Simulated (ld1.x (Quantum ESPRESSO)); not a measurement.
# Pseudopotential generation for Rb: PAW, LDA (PW92)

Aim: build the potential from the settings below, then test how well it stands in for the atom: other configurations, scattering, ghost states and the plane-wave cutoff that it needs.

The numbers are computed with ld1.x (Quantum ESPRESSO) 7.5 (LDA (PW92), scalar-relativistic, spin-unpolarised reference atom).

## Step 1: The design

Typed settings, in words:

- element: rubidium (Rb, Z = 37)
- type: PAW
- frozen core: [Ar] 3d10
- valence charge: 9
- reference configuration: 4s2 4p6 5s1 5p0
- partial waves: 4s (bound): rcut 2.20, rcutus 2.85 bohr; 5s (bound): rcut 2.20, rcutus 2.85 bohr; 4p (bound): rcut 2.35, rcutus 2.95 bohr; 5p (bound, empty): rcut 2.35, rcutus 2.95 bohr; 4d channel at 0.45 Ry: rcut 2.55, rcutus 3.05 bohr
- local potential: all-electron potential smoothed inside 2.65 bohr (lloc = -1)
- core correction: Bessel-smoothed model core inside 2.95 bohr
- augmentation charge: BESSEL, radius 1.70 bohr

## Step 2: Generation

The input, Rb.in:

```
 &input
   title='Rb', zed=37., rel=1, dft='PW', iswitch=3,
   config='[Kr] 4d-2 5s1 5p0',
   nld=3, rlderiv=3.30, eminld=-4.0, emaxld=5.0, deld=0.02
 /
 &inputp
   pseudotype=3, lpaw=.true., tm=.true., lloc=-1, rcloc=2.65,
   nlcc=.true., new_core_ps=.true., rcore=2.95,
   which_augfun='BESSEL', rmatch_augfun=1.70,
   file_pseudopw='Rb.UPF', file_wfcaegen='ae.wfc', file_wfcncgen='nc.wfc', file_beta='beta', file_chi='chi', file_wfcusgen='us.wfc'
 /
5
4S  1  0   2.00   0.00  2.20  2.85  0.0
5S  2  0   1.00   0.00  2.20  2.85  0.0
4P  2  1   6.00   0.00  2.35  2.95  0.0
5P  3  1   0.00   0.00  2.35  2.95  0.0
4D  3  2  -2.00   0.45  2.55  3.05  0.0
 &test
   configts(1)='4s2 4p6 5s1 5p0'
 /
```

On the command line:

```
$ ld1.x < Rb.in > Rb.out
```

The output, Rb.out (without the banner and most projector matrices):

```text
     Program LD1 v.7.5

     !!!!!!!!!!!!!!!!!!! WARNING !!!!!!!!!!!!!!!!!!!!!!!
     Message from routine ld1_readin:
     US requires at least two energies per channel 4D
     !!!!!!!!!!!!!!!!!!!!!!!!!!!!!!!!!!!!!!!!!!!!!!!!!!!
     --------------------------- All-electron run ----------------------------

     Rb
     scalar relativistic calculation

     atomic number is 37.00
     dft =PW   lsd =0 sic =0 latt =0  beta=0.20 tr2=1.0E-14
     Exchange-correlation= PW
                           (   1   4   0   0   0   0   0)
     mesh =1219 r(mesh) = 100.89517 a.u. xmin = -7.00 dx = 0.01250
     1 Ry =  13.60569312 eV, c = 137.03599908

     n l     nl                  e(Ry)          e(Ha)          e(eV)
     1 0     1S 1( 2.00)     -1103.2207      -551.6104    -15010.0827
     2 0     2S 1( 2.00)      -147.3996       -73.6998     -2005.4732
     2 1     2P 1( 6.00)      -130.7865       -65.3933     -1779.4412
     3 0     3S 1( 2.00)       -21.8287       -10.9144      -296.9950
     3 1     3P 1( 6.00)       -16.5016        -8.2508      -224.5155
     4 0     4S 1( 2.00)        -2.3498        -1.1749       -31.9704
     4 1     4P 1( 6.00)        -1.1784        -0.5892       -16.0328
     3 2     3D 1(10.00)        -7.6593        -3.8296      -104.2099
     5 0     5S 1( 1.00)        -0.1737        -0.0868        -2.3629
     5 1     5P 1( 0.00)        -0.0577        -0.0288        -0.7849

     final scf error:  7.6E-15 reached in  29 iterations

     Etot =   -5955.291706 Ry,   -2977.645853 Ha,  -81025.871407 eV

     Ekin =    6097.194899 Ry,    3048.597450 Ha,   82956.562707 eV
     Encl =  -14359.603921 Ry,   -7179.801961 Ha, -195372.364319 eV
     Eh   =    2501.242614 Ry,    1250.621307 Ha,   34031.139432 eV
     Exc  =    -194.125298 Ry,     -97.062649 Ha,   -2641.209227 eV

     normalization and overlap integrals

     s(1S/1S) =  1.000000  <r> =   0.0403  <r2> =    0.0022  r(max) =   0.0264
     s(2S/2S) =  1.000000  <r> =   0.1781  <r2> =    0.0374  r(max) =   0.1498
     s(2P/2P) =  1.000000  <r> =   0.1552  <r2> =    0.0295  r(max) =   0.1196
     s(3S/3S) =  1.000000  <r> =   0.5116  <r2> =    0.3008  r(max) =   0.4500
     s(3P/3P) =  1.000000  <r> =   0.5195  <r2> =    0.3156  r(max) =   0.4444
     s(4S/4S) =  1.000000  <r> =   1.4529  <r2> =    2.4118  r(max) =   1.2543
     s(4P/4P) =  1.000000  <r> =   1.7281  <r2> =    3.4777  r(max) =   1.4213
     s(3D/3D) =  1.000000  <r> =   0.5257  <r2> =    0.3388  r(max) =   0.3922
     s(5S/5S) =  1.000000  <r> =   5.1182  <r2> =   30.1227  r(max) =   4.2168
     s(5P/5P) =  1.000000  <r> =   7.3710  <r2> =   62.7581  r(max) =   6.1354

     ------------------------ End of All-electron run ------------------------

     --------------------- Generating PAW atomic setup --------------------

      Generating local potential from pseudized AE potential:
      Matching radius rcloc =   2.6500

      Local pseudo, rcloc= 2.622 Estimated cut-off energy=     3.60 Ry

      Computing core charge for nlcc:

       r > 2.97 : true rho core
      Core charge pseudized with two Bessel functions
      Integrated core pseudo-charge :   0.00
      Wfc-us  4S rcutus= 2.827  Estimated cut-off energy=     7.08 Ry
      Wfc-us  5S rcutus= 2.827  Estimated cut-off energy=    14.57 Ry
      Wfc-us  4P rcutus= 2.972  Estimated cut-off energy=     9.64 Ry
      Wfc-us  5P rcutus= 2.972  Estimated cut-off energy=    18.11 Ry
      Wfc-us  4D rcutus= 3.047  Estimated cut-off energy=    13.11 Ry

     Required augmentation: BESSEL   radius:    1.700000
     Suggested rho cutoff for augmentation:  33.78 Ry

     Estimated PAW energy = -232.622570 Ryd

     The PAW screened D coefficients
    -0.31287     0.80803     0.00000     0.00000     0.00000
     0.80803     0.41435     0.00000     0.00000     0.00000
     0.00000     0.00000    -0.72110     0.01701     0.00000
     0.00000     0.00000     0.01701    -0.06549     0.00000
     0.00000     0.00000     0.00000     0.00000    -0.03601

     The PAW descreened D coefficients (US)
     1.18136    -0.38400     0.00000     0.00000     0.00000
    -0.38400    -0.71041     0.00000     0.00000     0.00000
     0.00000     0.00000     1.68613    -0.35855     0.00000
     0.00000     0.00000    -0.35855    -0.46880     0.00000
     0.00000     0.00000     0.00000     0.00000     0.32293

     ------------------- End of pseudopotential generation -------------------

     [... the all-electron block is printed once more ...]


     Computing logarithmic derivative in   3.30472
     Computing logarithmic derivative in   3.30472
     Computing the partial wave expansion
     R is outside the sphere for l=    0 j= 0.00
     R is outside the sphere for l=    0 j= 0.00
     R is outside the sphere for l=    1 j= 0.00
     R is outside the sphere for l=    1 j= 0.00
     R is outside the sphere for l=    2 j= 0.00

     ---------------------- Testing the pseudopotential ----------------------

     Rb
     scalar relativistic calculation

     atomic number is 37.00   valence charge is  9.00
     dft = SLA  PW   NOGX NOGC   lsd =0 sic =0 latt =0  beta=0.20 tr2=1.0E-14
     mesh =1219 r(mesh) = 100.89517 xmin = -7.00 dx = 0.01250

     n l     nl             e AE (Ry)        e PS (Ry)    De AE-PS (Ry)
     1 0     4S   1( 2.00)       -2.34978       -2.34977       -0.00001
     2 1     4P   1( 6.00)       -1.17839       -1.17838       -0.00001
     2 0     5S   1( 1.00)       -0.17367       -0.17367       -0.00000
     3 1     5P   1( 0.00)       -0.05769       -0.05769       -0.00000

     eps = 5.1E-15  iter =  4

     Etot =   -5955.291706 Ry,   -2977.645853 Ha,  -81025.871407 eV
     Etotps =  -232.622557 Ry,    -116.311279 Ha,   -3164.991128 eV

     Ekin =      76.627814 Ry,      38.313907 Ha,    1042.574523 eV
     Encl =    -153.823949 Ry,     -76.911974 Ha,   -2092.881440 eV
     Ehrt =      38.698913 Ry,      19.349457 Ha,     526.525537 eV
     Ecxc =    -194.125336 Ry,     -97.062668 Ha,   -2641.209747 eV
     (Ecc =      -0.000488 Ry,      -0.000244 Ha,      -0.006640 eV)

     ---------------------- End of pseudopotential test ----------------------
```

Wall time 1.4 s (1 thread, shared host). (Generation and the later configuration tests together.)

Partial waves on a coarse radial grid (AE all-electron, PS pseudo):

```csv
r (bohr),5p AE,5p PS,4s AE,4s PS
0.152,0.0252,0.0127,0.2518,0.1591
0.305,-0.0683,0.0490,-0.3874,0.3123
0.458,-0.0669,0.1030,-0.4151,0.4519
0.610,-0.0094,0.1655,-0.0248,0.5715
0.762,0.0549,0.2272,0.4000,0.6677
0.915,0.1049,0.2787,0.7108,0.7379
1.068,0.1347,0.3122,0.8836,0.7801
1.220,0.1459,0.3231,0.9442,0.7948
1.372,0.1421,0.3108,0.9286,0.7842
1.525,0.1272,0.2775,0.8662,0.7513
1.678,0.1045,0.2285,0.7797,0.7004
1.830,0.0770,0.1706,0.6850,0.6370
1.982,0.0464,0.1102,0.5909,0.5659
2.135,0.0143,0.0523,0.5021,0.4915
2.288,-0.0183,0.0008,0.4221,0.4188
2.440,-0.0503,-0.0428,0.3522,0.3517
2.592,-0.0815,-0.0795,0.2919,0.2920
2.745,-0.1115,-0.1113,0.2403,0.2403
2.898,-0.1402,-0.1402,0.1969,0.1969
3.050,-0.1670,-0.1670,0.1610,0.1610
3.202,-0.1923,-0.1923,0.1312,0.1312
3.355,-0.2160,-0.2160,0.1065,0.1065
3.508,-0.2381,-0.2381,0.0863,0.0863
3.660,-0.2584,-0.2584,0.0699,0.0699
3.812,-0.2771,-0.2771,0.0565,0.0565
3.965,-0.2944,-0.2944,0.0455,0.0455
```

## Step 3: Testing the new file in other configurations

The input, Rb.test.in:

```
 &input
   title='Rb', zed=37., rel=1, dft='PW', iswitch=2,
   config='[Kr] 4d-2 5s1 5p0'
 /
 &test
   file_pseudo='Rb.UPF', nconf=8,
   configts(1)='4s2 4p6 5s1 5p0',
   configts(2)='4s2 4p6 5s0 5p0',
   configts(3)='4s2 4p6 5s0.5 5p0',
   configts(4)='4s2 4p6 5s0 5p1',
   configts(5)='4s2 4p5 5s1 5p0',
   configts(6)='4s1 4p6 5s1 5p0',
   configts(7)='4s2 4p6 5s1 5p0', lsdts(7)=1,
   configts(8)='4s2 4p6 5s0.5 5p0', lsdts(8)=1
 /
```

On the command line:

```
$ ld1.x < Rb.test.in > Rb.test.out
```

Rb.test.out, the pseudopotential blocks:

```text
     ---------------------- Testing the pseudopotential ----------------------

     Rb
     scalar relativistic calculation

     atomic number is 37.00   valence charge is  9.00
     dft =SLA  PW   NOGX NOGC   lsd =0 sic =0 latt =0  beta=0.20 tr2=1.0E-14
     mesh =1219 r(mesh) = 100.89517 xmin = -7.00 dx = 0.01250

     n l     nl             e AE (Ry)        e PS (Ry)    De AE-PS (Ry)
     1 0     4S   1( 2.00)       -2.34978       -2.34977       -0.00001
     2 1     4P   1( 6.00)       -1.17839       -1.17838       -0.00001
     2 0     5S   1( 1.00)       -0.17367       -0.17367       -0.00000
     3 1     5P   1( 0.00)       -0.05769       -0.05769       -0.00000

     eps = 5.0E-15  iter =  4

     Etot =   -5955.291706 Ry,   -2977.645853 Ha,  -81025.871407 eV
     Etotps =  -232.622557 Ry,    -116.311279 Ha,   -3164.991128 eV

     Ekin =      76.627814 Ry,      38.313907 Ha,    1042.574523 eV
     Encl =    -153.823949 Ry,     -76.911974 Ha,   -2092.881440 eV
     Ehrt =      38.698913 Ry,      19.349457 Ha,     526.525537 eV
     Ecxc =    -194.125336 Ry,     -97.062668 Ha,   -2641.209747 eV
     (Ecc =      -0.000488 Ry,      -0.000244 Ha,      -0.006640 eV)

     ---------------------- End of pseudopotential test ----------------------

     ---------------------- Testing the pseudopotential ----------------------

     Rb
     scalar relativistic calculation

     atomic number is 37.00   valence charge is  9.00
     dft =SLA  PW   NOGX NOGC   lsd =0 sic =0 latt =0  beta=0.20 tr2=1.0E-14
     mesh =1219 r(mesh) = 100.89517 xmin = -7.00 dx = 0.01250

     n l     nl             e AE (Ry)        e PS (Ry)    De AE-PS (Ry)
     1 0     4S   1( 2.00)       -2.77727       -2.77724       -0.00003
     2 1     4P   1( 6.00)       -1.60170       -1.60166       -0.00004
     2 0     5S   1( 0.00)       -0.44222       -0.44220       -0.00002
     3 1     5P   1( 0.00)       -0.25721       -0.25781        0.00060

     eps = 1.2E-15  iter = 14

     Etot =   -5954.977558 Ry,   -2977.488779 Ha,  -81021.597213 eV
     Etotps =  -232.308401 Ry,    -116.154201 Ha,   -3160.716817 eV
     dEtot_ae =       0.314147 Ry
     dEtot_ps =       0.314156 Ry,   Delta E=      -0.000009 Ry

     Ekin =      76.298154 Ry,      38.149077 Ha,    1038.089270 eV
     Encl =    -149.802601 Ry,     -74.901301 Ha,   -2038.168221 eV
     Ehrt =      35.099870 Ry,      17.549935 Ha,     477.558064 eV
     Ecxc =    -193.903824 Ry,     -96.951912 Ha,   -2638.195930 eV
     (Ecc =      -0.000488 Ry,      -0.000244 Ha,      -0.006640 eV)

     ---------------------- End of pseudopotential test ----------------------

     ---------------------- Testing the pseudopotential ----------------------

     Rb
     scalar relativistic calculation

     atomic number is 37.00   valence charge is  9.00
     dft =SLA  PW   NOGX NOGC   lsd =0 sic =0 latt =0  beta=0.20 tr2=1.0E-14
     mesh =1219 r(mesh) = 100.89517 xmin = -7.00 dx = 0.01250

     n l     nl             e AE (Ry)        e PS (Ry)    De AE-PS (Ry)
     1 0     4S   1( 2.00)       -2.54979       -2.54980        0.00001
     2 1     4P   1( 6.00)       -1.37690       -1.37690       -0.00000
     2 0     5S   1( 0.50)       -0.31521       -0.31521        0.00000
     3 1     5P   1( 0.00)       -0.17059       -0.17063        0.00004

     eps = 4.3E-15  iter = 14

     Etot =   -5955.169869 Ry,   -2977.584934 Ha,  -81024.213730 eV
     Etotps =  -232.500715 Ry,    -116.250357 Ha,   -3163.333377 eV
     dEtot_ae =       0.121837 Ry
     dEtot_ps =       0.121842 Ry,   Delta E=      -0.000005 Ry

     Ekin =      76.497879 Ry,      38.248939 Ha,    1040.806666 eV
     Encl =    -151.953637 Ry,     -75.976819 Ha,   -2067.434558 eV
     Ehrt =      36.969893 Ry,      18.484946 Ha,     503.001017 eV
     Ecxc =    -194.014849 Ry,     -97.007425 Ha,   -2639.706501 eV
     (Ecc =      -0.000488 Ry,      -0.000244 Ha,      -0.006640 eV)

     ---------------------- End of pseudopotential test ----------------------

     ---------------------- Testing the pseudopotential ----------------------

     Rb
     scalar relativistic calculation

     atomic number is 37.00   valence charge is  9.00
     dft =SLA  PW   NOGX NOGC   lsd =0 sic =0 latt =0  beta=0.20 tr2=1.0E-14
     mesh =1219 r(mesh) = 100.89517 xmin = -7.00 dx = 0.01250

     n l     nl             e AE (Ry)        e PS (Ry)    De AE-PS (Ry)
     1 0     4S   1( 2.00)       -2.45765       -2.45578       -0.00186
     2 1     4P   1( 6.00)       -1.28384       -1.28216       -0.00169
     2 0     5S   1( 0.00)       -0.22379       -0.22351       -0.00028
     3 1     5P   1( 1.00)       -0.10070       -0.10067       -0.00002

     eps = 1.9E-15  iter = 13

     Etot =   -5955.172783 Ry,   -2977.586392 Ha,  -81024.253382 eV
     Etotps =  -232.503722 Ry,    -116.251861 Ha,   -3163.374296 eV
     dEtot_ae =       0.118923 Ry
     dEtot_ps =       0.118835 Ry,   Delta E=       0.000088 Ry

     Ekin =      76.470294 Ry,      38.235147 Ha,    1040.431349 eV
     Encl =    -152.720518 Ry,     -76.360259 Ha,   -2077.868499 eV
     Ehrt =      37.798440 Ry,      18.899220 Ha,     514.273973 eV
     Ecxc =    -194.051938 Ry,     -97.025969 Ha,   -2640.211118 eV
     (Ecc =      -0.000488 Ry,      -0.000244 Ha,      -0.006640 eV)

     ---------------------- End of pseudopotential test ----------------------
```

4 tests gave no usable energy difference (4s2 4p5 5s1 5p0; 4s1 4p6 5s1 5p0); the test run stopped with "negative rho".

The tests as a table, with energies relative to 4s2 4p6 5s1 5p0.

```csv
valence configuration,charge,ΔE all-electron (eV),error AE − PS (meV)
4s2 4p6 5s0 5p0,+1,4.274,-0.1
4s2 4p6 5s0.5 5p0,+0.5,1.658,-0.1
4s2 4p6 5s0 5p1,0,1.618,+1.2
```

## Step 4: Does it scatter like the atom?

Taken from the files of the generation run. The phase is arctan(r·u′/u) with u = r·R, unwrapped, with energies in Ry. A pole is an energy at which the radial function vanishes at the test radius. The pseudo phase is shifted by a multiple of π to meet the all-electron one at the reference energy. Levels narrower than the energy grid can be missing from the poles. Left out: s, where the overlap operator is not positive , so their phases aren't trusted. The last column is the largest difference on the grid between −1 and +1 Ry.

| channel | radius (bohr) | reference (Ry) | poles AE | poles PS | window around the reference with phases within 0.05 rad (Ry) | largest difference near zero (rad) |
| --- | --- | --- | --- | --- | --- | --- |
| p | 3.31 | -0.06 | -1.06, 2.88 | -1.06, 1.44 | below 0.4 | 0.499 |
| d | 3.31 | 0.45 | 0.80, 4.59 | 0.81 | 0.1 to 1.5 | 0.059 |

Phases (rad) along the scan:

```csv
E (Ry),p AE,p PS,d AE,d PS
-4.00,1.410,1.407,1.419,1.420
-3.52,1.397,1.393,1.409,1.411
-3.04,1.380,1.376,1.397,1.399
-2.56,1.356,1.352,1.381,1.383
-2.08,1.316,1.311,1.360,1.363
-1.60,1.204,1.198,1.329,1.334
-1.12,-1.466,-1.467,1.280,1.287
-0.64,-1.785,-1.788,1.178,1.191
-0.16,-1.917,-1.917,0.801,0.839
0.32,-2.166,-2.181,-1.114,-1.111
0.80,-3.101,-3.600,-1.573,-1.566
1.28,-4.221,-4.607,-1.736,-1.706
1.76,-4.512,-4.885,-1.935,-1.830
2.24,-4.628,-5.233,-2.630,-2.049
2.72,-4.695,-6.309,-4.139,-2.815
3.20,-4.745,-7.263,-4.489,-4.093
3.68,-4.792,-7.529,-4.606,-4.447
4.16,-4.848,-7.639,-4.671,-4.576
4.64,-4.934,-7.700,-4.717,-4.648
```

## Step 5: Cutoff and ghost test in a Bessel basis

A separate test, outside the generator: the pseudo-atom's Hamiltonian at the reference potential is diagonalised in spherical Bessel functions j_l(qr) that vanish at 20 bohr, with q² up to the cutoff.

No cutoffs are read. The overlap operator is not positive in s (lowest eigenvalue -0.116), so the test is not defined there. The ghost test is not conclusive.

## Step 6: Results

| quantity | value |
| --- | --- |
| cutoffs | not determined |
| bound ghosts | not determined |
| largest test error (AE − PS) | +1.2 meV, for 4s2 4p6 5s0 5p1 (4 tests unsolved) |
| largest phase difference near zero energy, channels read | 0.499 rad |
| lowest eigenvalue of the overlap (Bessel basis) | -0.116 (s) |

What this shows: The overlap operator is not positive definite in s, so a plane-wave run would break down once the basis is large enough. By total energies transferability is very good where solved: the largest error is 1.2 meV on 1.6 eV, for 4s2 4p6 5s0 5p1. The test run broke off, so later configurations gave nothing; the verdict rests on few tests. No cutoffs are read. Ghosts could not be judged. Of the channels read, p scatters worst near zero energy, by up to 0.50 rad. In the p channel the atom's pole at 2.88 Ry sits lower, at 1.44 Ry, in the pseudo curve. All of this concerns the isolated atom, not yet a solid.
